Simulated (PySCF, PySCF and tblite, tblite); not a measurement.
# C₆H₇NO: a path driven as rotation about a bond, and NMR exchange, part 2 of 2

PySCF and tblite. Atoms count from 0. Earlier steps stand in the parts before.

## (9) Shieldings, end: PBE0/pcSseg-1

Job settings and geometry (Å):

```
{"job": {"kind": "nmr", "xc": "PBE0", "basis": "pcSseg-1", "pop": false}, "charge": 0, "multiplicity": 1}
C      2.320025    -0.034808    -0.943991
N      2.671516     0.612223     0.066398
C      1.755726     0.992599     1.108798
C      0.367747     0.602450     0.957958
C     -0.753658     0.225973     0.723844
C     -2.124976    -0.169462     0.554034
C     -2.366573    -0.933294    -0.725378
O     -2.984371     0.090837     1.360334
H      1.302458    -0.379956    -1.150581
H      3.078969    -0.274591    -1.674337
H      1.817597     2.084451     1.198300
H      2.151181     0.573991     2.042776
H     -2.095255    -0.311770    -1.577297
H     -1.741189    -1.824353    -0.743946
H     -3.413380    -1.216733    -0.796152
```

The log of the run:

```text
coarse grid: 13008 points
cycle   1  E = -362.0599951995  dE =  1.275e+00  |g| = 8.165e-01  |ddm| = 3.854e+00
cycle   2  E = -361.6307590753  dE =  4.292e-01  |g| = 1.678e+00  |ddm| = 3.366e+00
cycle   3  E = -362.1886574674  dE = -5.579e-01  |g| = 1.941e-01  |ddm| = 2.651e+00
cycle   4  E = -362.1971428583  dE = -8.485e-03  |g| = 6.564e-02  |ddm| = 2.835e-01
cycle   5  E = -362.1980035554  dE = -8.607e-04  |g| = 2.312e-02  |ddm| = 7.588e-02
cycle   6  E = -362.1980975589  dE = -9.400e-05  |g| = 9.747e-03  |ddm| = 1.980e-02
cycle   7  E = -362.1981177913  dE = -2.023e-05  |g| = 2.725e-03  |ddm| = 8.310e-03
cycle   8  E = -362.1981190369  dE = -1.246e-06  |g| = 1.363e-03  |ddm| = 3.162e-03
final grid: 127056 points
cycle   9  E = -362.2563983805  dE = -1.424e-05  |g| = 1.269e-02  |ddm| = 5.044e-02
cycle  10  E = -362.2563049013  dE =  9.348e-05  |g| = 2.511e-02  |ddm| = 3.744e-02
cycle  11  E = -362.2564308884  dE = -1.260e-04  |g| = 2.308e-03  |ddm| = 2.705e-02
cycle  12  E = -362.2564320682  dE = -1.180e-06  |g| = 3.082e-04  |ddm| = 2.249e-03
cycle  13  E = -362.2564320763  dE = -8.061e-09  |g| = 2.427e-04  |ddm| = 4.750e-04
cycle  14  E = -362.2564320902  dE = -1.395e-08  |g| = 5.609e-05  |ddm| = 2.021e-04
cycle  15  E = -362.2564320909  dE = -7.340e-10  |g| = 1.319e-05  |ddm| = 7.592e-05
converged SCF energy = -362.2564320909

GIAO shielding tensors (ppm)
atom      isotropic    diamagn.    paramagn.     s11        s22        s33       span
  0 C       31.092     257.948    -226.856    -74.188     30.939    136.527    210.715
  1 N     -119.412     326.710    -446.122   -503.112   -142.312    287.187    790.300
  2 C      137.047     249.259    -112.212    117.145    126.852    167.144     49.999
  3 C       96.693     267.962    -171.269     18.464     45.307    226.308    207.844
  4 C       89.507     263.063    -173.556     -6.823     24.074    251.270    258.094
  5 C        0.414     247.838    -247.424   -101.221      0.135    102.329    203.551
  6 C      150.256     252.759    -102.503    127.333    130.988    192.448     65.115
  7 O     -362.034     395.817    -757.851   -972.428   -463.181    349.507   1321.935
  8 H       23.615      34.366     -10.751     22.548     23.185     25.113      2.565
  9 H       24.031      28.352      -4.321     22.738     24.136     25.218      2.480
 10 H       26.519      28.360      -1.841     21.951     26.293     31.313      9.362
 11 H       26.528      28.311      -1.783     21.975     26.294     31.316      9.341
 12 H       29.233      30.712      -1.480     26.436     29.374     31.889      5.453
 13 H       29.230      30.747      -1.517     26.408     29.451     31.830      5.422
 14 H       29.555      28.452       1.103     26.450     27.452     34.762      8.312
```

Run time: 18 s. Hardware: 1 thread of Arm Neoverse V1, shared host; peak memory 0.78 GiB.

In short: HOMO -7.74 eV, LUMO -1.63 eV; dipole 2.89 D.

## (10) The path in numbers

Job settings and geometry (Å):

```
{"job": {"smiles": "C=NCC#CC(C)=O", "charge": 0, "mult": 1, "motion": "rotation", "what": "imine", "atoms": [0, 1], "drives": [{"terms": [["t", [8, 0, 1, 2], 0.5], ["t", [9, 0, 1, 2], 0.5]], "by": 180, "n": 12}], "study": "path", "level": {"kind": "nmr", "xc": "PBE0", "basis": "pcSseg-1"}, "fields": [300, 400, 500], "first": 4, "seed": 699, "kind": "path"}, "charge": 0, "multiplicity": 1}
C      3.123598    -0.030587    -0.820111
N      2.103602     0.682473    -0.714623
C      1.570747     0.989906     0.586688
C      0.199520     0.533734     0.683089
C     -0.929477     0.115776     0.712853
C     -2.284613    -0.352430     0.818020
C     -2.855488    -0.790923    -0.506990
O     -2.887523    -0.385848     1.862992
H      3.500894    -0.242305    -1.809462
H      3.675582    -0.459098     0.025742
H      1.572256     2.081870     0.690408
H      2.158074     0.549678     1.412660
H     -2.826601     0.041421    -1.207799
H     -2.245630    -1.593833    -0.917243
H     -3.879356    -1.131844    -0.376795
```

The log of the run:

```text
stationary points (kcal/mol above the start)
  n  kind          group   xTB      DFT    lowest mode
  0  minimum      C1       0.00     0.00      26.7
  1  saddle       Cs      21.13    27.16    -448.7
  2  minimum      Cs      -0.89    -1.72      24.3

GFN2-xTB energies: T/K, barrier G, reaction G (kcal/mol), k forward, k back (1/s)
 150.00    19.30    -0.85    1.2e-16   1.41e-17
 200.00    19.25    -0.85   1.94e-09   4.56e-10
 250.00    19.19    -0.86   4.34e-05   1.55e-05
 298.15    19.14    -0.87      0.029     0.0135
 350.00    19.08    -0.88       4.42       2.51
 400.00    19.04    -0.89        166        109
 500.00    18.95    -0.91   2.71e+04   2.16e+04

PBE0/pcSseg-1 + D3(BJ) energies: T/K, barrier G, reaction G (kcal/mol), k forward, k back (1/s)
 150.00    25.33    -1.68   1.96e-25    1.4e-27
 200.00    25.28    -1.68   4.97e-16   1.43e-17
 250.00    25.22    -1.69   2.32e-10   1.54e-11
 298.15    25.17    -1.70    1.1e-06   1.25e-07
 350.00    25.12    -1.71   0.000756   0.000129
 400.00    25.07    -1.72     0.0839     0.0193
 500.00    24.98    -1.75       62.7       21.6
```

Barriers by level (kcal/mol; entropies in cal/(mol K)). Zero-point and thermal terms come from xTB in every row. ΔG‡ leaves symmetry out; the rate counts equivalent paths (a factor of 0.5); effective ΔG‡, where given, is the barrier that would give that rate by Eyring's equation alone:

| level | ΔE‡ | with zero-point | ΔH‡ | ΔS‡ | ΔG‡ (298 K) | ΔE of reaction | k at 298 K (1/s) | effective ΔG‡ |
| --- | --- | --- | --- | --- | --- | --- | --- | --- |
| GFN2-xTB | 21.13 | 19.36 | 19.43 | 1.0 | 19.14 | -0.89 | 0.029 | 19.55 |
| PBE0/pcSseg-1 + D3(BJ) | 27.16 | 25.39 | 25.46 | 1.0 | 25.17 | -1.72 | 1.1e-06 | 25.58 |

Sites that the driver pairs across this motion, and where their lines would merge (no couplings; faster rotations or exchange between molecules can average them sooner):

| nucleus | sites: shielding (ppm) | proton frequency (MHz) | spread (Hz) | coalescence (K) | lines at 298 K |
| --- | --- | --- | --- | --- | --- |
| ¹³C | C4: 97.3; C4 (end): 89.5 | 500 | 980 | 575 | – |
| ¹³C | C3: 90.3; C3 (end): 96.7 | 500 | 799 | 570 | – |
| ¹⁵N | N1: -134.0; N1 (end): -119.4 | 500 | 737 | 568 | – |
| ¹³C | C2: 131.5; C2 (end): 137.0 | 500 | 696 | 566 | – |
| ¹H | H10: 26.56; H11: 27.67; H10, H11 (end): 26.52 | 500 | 573 | 563 | 3 |
| ¹H | H8: 24.36; H8 (end): 23.61 | 500 | 371 | 552 | – |
| ¹³C | C0: 28.2; C0 (end): 31.1 | 500 | 363 | 551 | – |
| ¹⁷O | O7: -357.0; O7 (end): -362.0 | 500 | 339 | 550 | – |

Rows that set an atom against itself at the end compare its shielding in the two forms.

Lines of quadrupolar nuclei are broad, so their coalescence could hardly be seen.

## (11) Nudged elastic band

Job settings and geometry (Å):

```
{"job": {"start": "idpp", "steps": 3, "xc": "GFN2-xTB", "basis": "xTB", "kind": "neb"}, "charge": 0, "multiplicity": 1}
C      3.123598    -0.030587    -0.820111
N      2.103602     0.682473    -0.714623
C      1.570747     0.989906     0.586688
C      0.199520     0.533734     0.683089
C     -0.929477     0.115776     0.712853
C     -2.284613    -0.352430     0.818020
C     -2.855488    -0.790923    -0.506990
O     -2.887523    -0.385848     1.862992
H      3.500894    -0.242305    -1.809462
H      3.675582    -0.459098     0.025742
H      1.572256     2.081870     0.690408
H      2.158074     0.549678     1.412660
H     -2.826601     0.041421    -1.207799
H     -2.245630    -1.593833    -0.917243
H     -3.879356    -1.131844    -0.376795
```

The log of the run:

```text
image   E - E0 / eV
  0       0.0000
  1       0.1611
  2       0.7216
  3       1.5677
  4       0.9020
  5       0.1825
  6      -0.0385
```

This input is unsound on purpose: too few band steps.

The run did not converge, so its numbers are no properties of the molecule.

## (12) Summary of results

This closing draws on all 2 parts.

| quantity | value |
| --- | --- |
| barrier (PBE0/pcSseg-1 + D3(BJ)) | ΔE‡ 27.2, ΔG‡(298 K) 25.2 kcal/mol |
| barrier (GFN2-xTB) | ΔE‡ 21.1 kcal/mol |
| rate at 298 K | 1.1e-06 s⁻¹ |
| end of the path | -1.7 kcal/mol from the start |
| coalescence of ¹H H10 | 563 K at 500 MHz |
| stages that failed or stayed incomplete | 3 |

The saddle has a nearly straight angle, C0–N1–C2 (178°), which it lacks at the start: the motion passes through an in-plane inversion or a T-shaped form rather than a plain rotation or pyramidal inversion. DFT puts the top 27.2 kcal/mol above the start (xTB: 21.1); the rate from the DFT barrier is 1.1e-06 s⁻¹ at 298 K. An error of 1.4 kcal/mol changes that rate tenfold. The ¹H lines of H10 and its partners, 573 Hz apart at 500 MHz, merge at 563 K, so by this path alone the exchange at 298 K is slow for them; other paths were not followed.
